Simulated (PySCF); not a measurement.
**C4H8F3OP: runs on many settings**

Aim: see how C4H8F3OP (`OCPCCC(F)(F)F`) answers to the choice of functional, basis, grid and SCF options.

The runs use PySCF 2.14.0, with density-fitted response routines of our own; the level of theory stands in each step. All values are computed, except where a source is named. Atoms are numbered from 0 throughout.

## 1. The starting structure

17 atoms, charge 0, multiplicity 1; geometry from: GFN2-xTB.

Bonds of the start (Å): O0–C1 1.40, C1–P2 1.88, P2–C3 1.87, C3–C4 1.53, C4–C5 1.52, C5–F6 1.34, C5–F7 1.34, C5–F8 1.34, O0–H9 0.96, C1–H10 1.10, C1–H11 1.09, P2–H12 1.40, C3–H13 1.09, C3–H14 1.09, C4–H15 1.09, C4–H16 1.09.

## 2. TDDFT and polarisability: PBE0/3-21G

The job: settings as JSON, then the geometry in Å.

```
{"job": {"kind": "uv", "xc": "PBE0", "basis": "3-21G", "nstates": 6, "ntriplets": 0, "tda": false}, "charge": 0, "multiplicity": 1}
O     -2.909902     0.958305     0.438851
C     -2.596634    -0.347529     0.031598
P     -1.149712    -0.329604    -1.164030
C      0.154505     0.143453     0.085611
C      1.550405     0.096309    -0.529772
C      2.596329     0.532668     0.476408
F      2.606859    -0.242920     1.572087
F      2.406214     1.789697     0.902191
F      3.838383     0.486852    -0.032306
H     -3.232566     1.461412    -0.317842
H     -3.453153    -0.839437    -0.450356
H     -2.337826    -0.897927     0.940360
H     -0.927553    -1.710527    -1.090092
H      0.098360    -0.516959     0.955081
H     -0.074200     1.161625     0.415050
H      1.803119    -0.916683    -0.851187
H      1.620375     0.763131    -1.391563
```

With the program's defaults for keys left out, this is: TDDFT PBE0/3-21G, vertical, gas phase, core orbitals frozen in the response.

On the command line:

```sh
OMP_NUM_THREADS=1 python probes_run.py task.json out
```

One launch serves the whole session: the jobs run in the order shown.

Output:

```text
coarse grid: 15272 points
cycle   1  E = -867.7172032070  dE =  8.653e-01  |g| = 1.003e+00  |ddm| = 3.938e+00
cycle   2  E = -867.5748790733  dE =  1.423e-01  |g| = 1.409e+00  |ddm| = 1.942e+00
cycle   3  E = -867.9127714825  dE = -3.379e-01  |g| = 4.148e-02  |ddm| = 1.143e+00
cycle   4  E = -867.9130117250  dE = -2.402e-04  |g| = 3.023e-02  |ddm| = 7.981e-02
cycle   5  E = -867.9132293330  dE = -2.176e-04  |g| = 3.013e-03  |ddm| = 3.660e-02
cycle   6  E = -867.9132313245  dE = -1.991e-06  |g| = 1.262e-03  |ddm| = 4.819e-03
final grid: 145760 points
cycle   7  E = -868.0166838467  dE = -4.551e-05  |g| = 9.189e-03  |ddm| = 2.348e-02
cycle   8  E = -868.0166737627  dE =  1.008e-05  |g| = 1.181e-02  |ddm| = 1.946e-02
cycle   9  E = -868.0167020401  dE = -2.828e-05  |g| = 4.117e-04  |ddm| = 1.108e-02
cycle  10  E = -868.0167020708  dE = -3.063e-08  |g| = 1.880e-04  |ddm| = 5.302e-04
cycle  11  E = -868.0167020777  dE = -6.901e-09  |g| = 3.132e-05  |ddm| = 2.076e-04
cycle  12  E = -868.0167020779  dE = -2.767e-10  |g| = 8.060e-06  |ddm| = 6.085e-05
converged SCF energy = -868.0167020779

Static polarisability (au): isotropic 61.691, principal 52.587 58.200 74.286

Singlet excitations
state   eV       nm        f      main configurations
  1   6.9060    179.5   0.03661   H->L 0.50, H->L+1 0.34, H-1->L 0.10
  2   7.2058    172.1   0.13182   H->L+1 0.60, H->L 0.25, H-1->L 0.12
  3   7.3268    169.2   0.06823   H-1->L 0.76, H->L 0.20
  4   7.8768    157.4   0.09128   H-1->L+1 0.91
  5   8.6579    143.2   0.02121   H->L+2 0.76, H-1->L+2 0.17
  6   8.8413    140.2   0.01673   H-2->L 0.96
```

Run time: 16 s. Hardware: 1 thread of Intel Xeon Platinum 8259CL at 2.50GHz, shared host; peak memory 0.57 GiB.

Frontier orbitals and where they lie:

| orbital | eV | atoms |
| --- | --- | --- |
| HOMO−3 | -9.61 | C3 20 %, P2 17 %, C4 12 % |
| HOMO−2 | -9.09 | O0 62 %, C1 9 %, P2 6 % |
| HOMO−1 | -7.53 | O0 44 %, P2 34 %, H10 6 % |
| HOMO | -6.99 | P2 56 %, O0 26 %, C1 8 % |
| LUMO | 1.11 | P2 46 %, C1 23 %, H12 13 % |
| LUMO+1 | 1.35 | P2 48 %, C3 22 %, H12 12 % |
| LUMO+2 | 3.24 | H9 35 %, O0 20 %, C1 16 % |

With each of the 6 states as a Gaussian band of 0.4 eV half-width at 1/e, the curve within the window shown has maxima at 172 nm (ε 9,000), 143 nm (ε 1,500) L/(mol cm). Beyond the last state computed it falls off for lack of states. The curve at chosen wavelengths:

```tsv
nm	ε (L/mol/cm)
136	585
138	968
141	1424
143	1500
146	1394
148	1441
150	1771
153	2780
155	3565
158	4519
160	5017
162	5575
165	6764
167	7703
170	8780
172	8958
174	8598
177	7231
179	6017
182	4173
184	3101
186	2218
189	1256
191	825
194	414
196	251
```

Further results of this job:

```
           property  computed
  dipole moment (D)      2.86
polarisability (Å³)      9.14
 HOMO–LUMO gap (eV)      8.11
      −ε(HOMO) (eV)      6.99
```

## 3. TDDFT and polarisability: wB97X/def2-SVPD

The job: settings as JSON, then the geometry in Å.

```
{"job": {"kind": "uv", "xc": "wB97X", "basis": "def2-SVPD", "nstates": 1, "ntriplets": 0, "tda": false, "scf": {"max_cycle": 58}}, "charge": 0, "multiplicity": 1}
O     -2.327922     0.766644     0.351081
C     -2.077307    -0.278023     0.025278
P     -0.919770    -0.263683    -0.931224
C      0.123604     0.114762     0.068489
C      1.240324     0.077047    -0.423818
C      2.077063     0.426134     0.381126
F      2.085487    -0.194336     1.257670
F      1.924971     1.431758     0.721753
F      3.070706     0.389482    -0.025845
H     -2.586053     1.169130    -0.254274
H     -2.762522    -0.671550    -0.360285
H     -1.870261    -0.718342     0.752288
H     -0.742042    -1.368422    -0.872074
H      0.078688    -0.413567     0.764065
H     -0.059360     0.929300     0.332040
H      1.442495    -0.733346    -0.680950
H      1.296300     0.610505    -1.113250
```

Level: TDDFT wB97X/def2-SVPD, vertical, gas phase, core orbitals frozen in the response.

Output:

```text
final grid: 145760 points
cycle   1  E = -871.2449376850  dE =  9.412e+00  |g| = 9.907e-01  |ddm| = 3.039e+01
cycle   2  E = -871.3319625735  dE = -8.702e-02  |g| = 7.367e-01  |ddm| = 1.268e+01
cycle   3  E = -871.4135613703  dE = -8.160e-02  |g| = 7.502e-02  |ddm| = 2.831e+00
cycle   4  E = -871.4145646734  dE = -1.003e-03  |g| = 3.028e-02  |ddm| = 6.050e-01
cycle   5  E = -871.4147463366  dE = -1.817e-04  |g| = 5.434e-03  |ddm| = 2.941e-01
cycle   6  E = -871.4147549555  dE = -8.619e-06  |g| = 1.487e-03  |ddm| = 8.565e-02
cycle   7  E = -871.4147559899  dE = -1.034e-06  |g| = 4.730e-04  |ddm| = 4.697e-02
cycle   8  E = -871.4147561214  dE = -1.315e-07  |g| = 1.201e-04  |ddm| = 2.300e-02
cycle   9  E = -871.4147561298  dE = -8.414e-09  |g| = 5.203e-05  |ddm| = 6.407e-03
cycle  10  E = -871.4147561309  dE = -1.105e-09  |g| = 1.324e-05  |ddm| = 2.053e-03
cycle  11  E = -871.4147561310  dE = -1.230e-10  |g| = 4.402e-06  |ddm| = 7.585e-04
converged SCF energy = -871.4147561310

Static polarisability (au): isotropic 58.058, principal 52.366 56.091 65.716

Singlet excitations
state   eV       nm        f      main configurations
  1   6.7755    183.0   0.09248   H->L 0.79, H->L+4 0.10
```

Run time: 68 s. Hardware: 1 thread of Intel Xeon Platinum 8259CL at 2.50GHz, shared host; peak memory 1.2 GiB.

It converged, yet the result is unsound: all coordinates were scaled by 0.8. Its HOMO lies at -9.01 eV, against -6.99 eV in step 2 (PBE0/3-21G), a different level, so the two don't compare directly.

## 4. J couplings: PBE0/pcseg-1

The job: settings as JSON, then the geometry in Å.

```
{"job": {"kind": "j", "xc": "PBE0", "basis": "pcseg-1", "scf": {"damp": 0.3}}, "charge": 0, "multiplicity": 1}
O     -2.909902     0.958305     0.438851
C     -2.596634    -0.347529     0.031598
P     -1.149712    -0.329604    -1.164030
C      0.154505     0.143453     0.085611
C      1.550405     0.096309    -0.529772
C      2.596329     0.532668     0.476408
F      2.606859    -0.242920     1.572087
F      2.406214     1.789697     0.902191
F      3.838383     0.486852    -0.032306
H     -3.232566     1.461412    -0.317842
H     -3.453153    -0.839437    -0.450356
H     -2.337826    -0.897927     0.940360
H     -0.927553    -1.710527    -1.090092
H      0.098360    -0.516959     0.955081
H     -0.074200     1.161625     0.415050
H      1.803119    -0.916683    -0.851187
H      1.620375     0.763131    -1.391563
```

Method: PBE0/pcseg-1 indirect spin-spin coupling, non-relativistic, gas phase.

Output:

```text
damping 0.30 in the first 6 cycles
final grid: 145760 points
cycle   1  E = -872.3814673392  dE =  1.178e+00  |g| = 9.374e-01  |ddm| = 4.024e+00
cycle   2  E = -872.4732272398  dE = -9.176e-02  |g| = 6.372e-01  |ddm| = 1.031e+00
cycle   3  E = -872.5093569730  dE = -3.613e-02  |g| = 4.462e-01  |ddm| = 7.128e-01
cycle   4  E = -872.5265789623  dE = -1.722e-02  |g| = 3.167e-01  |ddm| = 4.991e-01
cycle   5  E = -872.5350821382  dE = -8.503e-03  |g| = 2.253e-01  |ddm| = 3.617e-01
cycle   6  E = -872.5250062741  dE =  1.008e-02  |g| = 3.297e-01  |ddm| = 3.748e-01
cycle   7  E = -872.5051059006  dE =  1.990e-02  |g| = 4.726e-01  |ddm| = 5.354e-01
cycle   8  E = -872.5438243908  dE = -3.872e-02  |g| = 9.170e-03  |ddm| = 3.093e-01
cycle   9  E = -872.5438362892  dE = -1.190e-05  |g| = 4.110e-03  |ddm| = 8.332e-03
cycle  10  E = -872.5438392313  dE = -2.942e-06  |g| = 5.473e-04  |ddm| = 2.877e-03
cycle  11  E = -872.5438392938  dE = -6.253e-08  |g| = 1.191e-04  |ddm| = 6.086e-04
cycle  12  E = -872.5438392971  dE = -3.261e-09  |g| = 4.043e-05  |ddm| = 1.632e-04
cycle  13  E = -872.5438392975  dE = -4.006e-10  |g| = 9.519e-06  |ddm| = 4.781e-05
converged SCF energy = -872.5438392975

Indirect spin-spin couplings (Hz)
  i      j    bonds     total        FC       PSO       DSO        SD
  0 O    2 P    2    -11.995   -12.786     1.836     0.007    -1.052
  0 O    9 H    1    -69.223   -58.420   -10.397    -0.406         -
  0 O   10 H    2     -2.871    -2.338    -0.702     0.169         -
  0 O   11 H    2    -13.365   -12.569    -0.871     0.074         -
  0 O   12 H    3     -3.613    -3.908     0.049     0.246         -
  1 C    2 P    1     16.978    10.075    -1.546     0.225     8.224
  1 C    6 F    5      0.235     0.266     0.038    -0.042    -0.026
  1 C    8 F    5      1.025     1.049     0.111    -0.164     0.029
  1 C    9 H    2     -2.342    -2.397     0.582    -0.528         -
  1 C   10 H    1    146.151   145.026     0.135     0.990         -
  1 C   11 H    1    156.808   155.815    -0.038     1.031         -
  1 C   12 H    2     -0.219    -0.314    -0.011     0.106         -
  1 C   13 H    3      2.663     2.565    -0.171     0.269         -
  1 C   14 H    3      0.593     0.541    -0.090     0.142         -
  1 C   15 H    4     -0.235    -0.115     0.036    -0.156         -
  1 C   16 H    4     -0.300    -0.173     0.077    -0.203         -
  2 P    3 C    1      6.805     0.486    -1.251     0.238     7.333
  2 P    4 C    2     16.222    16.833    -0.539     0.070    -0.143
  2 P    5 C    3     16.105    15.636     0.172    -0.009     0.306
  2 P    6 F    4      0.879     1.184    -0.021    -0.176    -0.109
  2 P    7 F    4     -1.844    -1.273    -0.257    -0.158    -0.155
  2 P    8 F    4      5.301     3.502     0.864    -0.246     1.181
  2 P    9 H    3     -2.788    -3.311     0.513    -0.003     0.012
  2 P   10 H    2     24.695    25.328    -0.663    -0.158     0.188
  2 P   11 H    2     -9.387    -7.060    -1.638    -0.182    -0.507
  2 P   12 H    1    165.699   164.074     1.015     0.678    -0.068
  2 P   13 H    2     -9.574    -7.364    -1.751    -0.082    -0.377
  2 P   14 H    2      4.573     4.252    -0.112     0.016     0.418
  2 P   15 H    3      3.563     3.517     0.036     0.169    -0.158
  2 P   16 H    3      3.087     3.353    -0.338     0.220    -0.148
  3 C    6 F    3      0.264     0.793    -0.678     0.174    -0.026
  3 C    7 F    3      0.700     1.188    -0.633     0.168    -0.022
  3 C    8 F    3      8.112     7.708     0.303    -0.259     0.360
  3 C   10 H    3      6.166     6.353     0.159    -0.347         -
  3 C   11 H    3      4.207     4.009    -0.079     0.277         -
  3 C   12 H    2     -1.767    -1.808    -0.048     0.089         -
  3 C   13 H    1    141.807   140.106     0.563     1.138         -
  3 C   14 H    1    141.632   139.960     0.535     1.138         -
  3 C   15 H    2     -3.579    -3.752     0.114     0.060         -
  3 C   16 H    2     -3.538    -3.730     0.132     0.060         -
  4 C    6 F    2     29.566    31.840    -3.241     0.095     0.872
  4 C    7 F    2     30.429    32.759    -3.265     0.094     0.840
  4 C    8 F    2     31.147    34.615    -4.178     0.084     0.626
  4 C   10 H    4      1.033     1.160     0.124    -0.250         -
  4 C   11 H    4     -0.414    -0.375     0.042    -0.081         -
  4 C   12 H    3      0.324     0.255    -0.059     0.128         -
  4 C   13 H    2     -3.217    -3.363     0.045     0.101         -
  4 C   14 H    2     -4.365    -4.520     0.041     0.113         -
  4 C   15 H    1    144.079   142.474     0.440     1.165         -
  4 C   16 H    1    144.923   143.361     0.401     1.162         -
  5 C    6 F    1   -264.031  -242.256   -30.985     1.525     7.685
  5 C    7 F    1   -264.359  -241.829   -31.567     1.525     7.512
  5 C    8 F    1   -262.098  -241.007   -30.474     1.498     7.886
  5 C   10 H    5      0.751     0.808     0.101    -0.158         -
  5 C   12 H    4     -0.460    -0.492     0.048    -0.016         -
  5 C   13 H    3      1.811     1.674    -0.203     0.340         -
  5 C   14 H    3      2.645     2.501    -0.208     0.352         -
  5 C   15 H    2     -3.462    -3.649    -0.224     0.411         -
  5 C   16 H    2     -3.717    -3.908    -0.218     0.409         -
  6 F    7 F    2    134.353   114.411   -25.754    -0.079    45.775
  6 F    8 F    2    142.682   115.037   -18.833    -0.139    46.617
  6 F    9 H    7     -0.203     0.011     0.425    -0.624    -0.015
  6 F   10 H    6     -0.328    -0.077     0.313    -0.565     0.002
  6 F   11 H    6      0.240     0.195    -0.206     0.247     0.003
  6 F   13 H    4      0.640     0.496    -1.301     1.636    -0.192
  6 F   14 H    4      0.226    -0.088     0.578    -0.058    -0.206
  6 F   15 H    3      0.117    -0.200     0.445     0.242    -0.369
  6 F   16 H    3     21.342    22.782     0.522    -1.943    -0.018
  7 F    8 F    2    141.304   115.034   -19.840    -0.144    46.254
  7 F   10 H    6     -0.341    -0.054     0.392    -0.676    -0.002
  7 F   12 H    5      0.456     0.787     0.476    -0.773    -0.034
  7 F   13 H    4      0.225    -0.077     0.623    -0.111    -0.209
  7 F   14 H    4      0.477     0.303    -1.290     1.651    -0.187
  7 F   15 H    3     21.185    22.629     0.501    -1.942    -0.003
  7 F   16 H    3      0.299    -0.004     0.418     0.270    -0.385
  8 F    9 H    7     -0.209     0.003     0.405    -0.622     0.006
  8 F   10 H    6      0.550     0.800     0.455    -0.735     0.030
  8 F   11 H    6     -0.265    -0.069     0.363    -0.562     0.003
  8 F   12 H    5     -0.214    -0.151     0.413    -0.475    -0.002
  8 F   13 H    4     -1.363    -0.651     0.473    -1.140    -0.045
  8 F   14 H    4     -1.440    -0.736     0.473    -1.137    -0.041
  8 F   15 H    3      0.040     0.243    -0.017     0.312    -0.499
  8 F   16 H    3     -0.038     0.143     0.020     0.275    -0.475
  9 H   10 H    3      1.604     1.605     0.675    -0.676         -
  9 H   11 H    3     10.818    12.130     3.108    -4.419         -
  9 H   12 H    4     -1.843    -0.637     0.820    -2.026         -
  9 H   13 H    5     -0.477     0.023     0.890    -1.390         -
  9 H   15 H    6     -0.437    -0.011     0.519    -0.945         -
  9 H   16 H    6     -0.154     0.001     0.080    -0.235         -
 10 H   11 H    2    -10.406   -10.201     1.737    -1.942         -
 10 H   12 H    3     -0.465    -0.548     0.039     0.043         -
 10 H   13 H    4     -0.673    -0.257     0.568    -0.984         -
 10 H   14 H    4     -1.084    -0.468     0.806    -1.422         -
 10 H   15 H    5     -0.342     0.085     0.386    -0.813         -
 10 H   16 H    5     -0.576    -0.059     0.487    -1.004         -
 11 H   12 H    3      2.408     1.978    -0.267     0.697         -
 11 H   13 H    4      0.819    -0.200    -1.467     2.486         -
 11 H   16 H    5     -0.418    -0.020     0.516    -0.914         -
 12 H   13 H    3      5.068     4.545    -0.443     0.966         -
 12 H   14 H    3      9.195    10.457     0.960    -2.222         -
 12 H   15 H    4      0.574    -0.184    -0.818     1.576         -
 12 H   16 H    4     -0.532    -0.201     0.239    -0.570         -
 13 H   14 H    2    -12.168   -12.382     1.366    -1.152         -
 13 H   15 H    3      2.508     2.237     0.034     0.237         -
 13 H   16 H    3     10.370    11.066     1.615    -2.311         -
 14 H   15 H    3     11.154    11.840     1.609    -2.295         -
 14 H   16 H    3      2.171     1.862     0.032     0.277         -
 15 H   16 H    2    -13.026   -13.031     1.455    -1.450         -
```

Run time: 65 s. Hardware: 1 thread of Intel Xeon Platinum 8259CL at 2.50GHz, shared host; peak memory 0.9 GiB.

This basis has no tight s functions, so the Fermi-contact terms are rough.

Beyond four bonds or across contacts, the largest of 1 Hz or more: C1–F8 1.0 Hz.

A choice of the couplings up to four bonds, sorted by the number of bonds, with means over like pairs; isotopes 13C, 19F, 1H, 17O, 31P:

| pair | bonds | J (Hz) | Fermi contact (Hz) | dihedral (°) |
| --- | --- | --- | --- | --- |
| C5–F6 | 1 | -263.5 | -241.7 | – |
| P2–H12 | 1 | 165.7 | 164.1 | – |
| C1–H10 | 1 | 151.5 | 150.4 | – |
| C4–H15 | 1 | 144.5 | 142.9 | – |
| C3–H13 | 1 | 141.7 | 140.0 | – |
| O0–H9 | 1 | -69.2 | -58.4 | – |
| C1–P2 | 1 | 17.0 | 10.1 | – |
| P2–C3 | 1 | 6.8 | 0.5 | – |
| F6–F7 | 2 | 139.4 | 114.8 | – |
| C4–F6 | 2 | 30.4 | 33.1 | – |
| P2–C4 | 2 | 16.2 | 16.8 | – |
| H15–H16 | 2 | -13.0 | -13.0 | – |
| H13–H14 | 2 | -12.2 | -12.4 | – |
| O0–P2 | 2 | -12.0 | -12.8 | – |
| H10–H11 | 2 | -10.4 | -10.2 | – |
| O0–H10 | 2 | -8.1 | -7.5 | – |
| P2–H10 | 2 | 7.7 | 9.1 | – |
| P2–C5 | 3 | 16.1 | 15.6 | 178 |
| H13–H16 | 3 | 10.8 | 11.5 | -179 |
| F6–H15 | 3 | 7.2 | 7.6 | – |
| H12–H13 | 3 | 7.1 | 7.5 | – |
| H9–H10 | 3 | 6.2 | 6.9 | – |
| C3–H10 | 3 | 5.2 | 5.2 | – |
| O0–H12 | 3 | -3.6 | -3.9 | 167 |
| P2–H15 | 3 | 3.3 | 3.4 | -63 |
| C3–F6 | 3 | 3.0 | 3.2 | – |
| H9–H12 | 4 | -1.8 | -0.6 | – |
| P2–F6 | 4 | 1.4 | 1.1 | – |

Means hide unlike values in this fixed geometry: O0–H10 from -13.4 to -2.9 Hz; P2–H10 from -9.4 to 24.7 Hz; F6–H15 from 0.0 to 21.3 Hz. They hold only if the pairs exchange fast.

The spin-dipole term was solved for some atoms only; pairs without it lack that part.

The response was solved for the nuclei of F, H, P alone, so couplings that need other nuclei can be missing.

Quadrupole couplings from the field gradients of the same density:

```
atom  isotope  eQq/h (MHz)     η
  O0      17O         11.5  0.90
```

(Continued in part 2 of 2.)
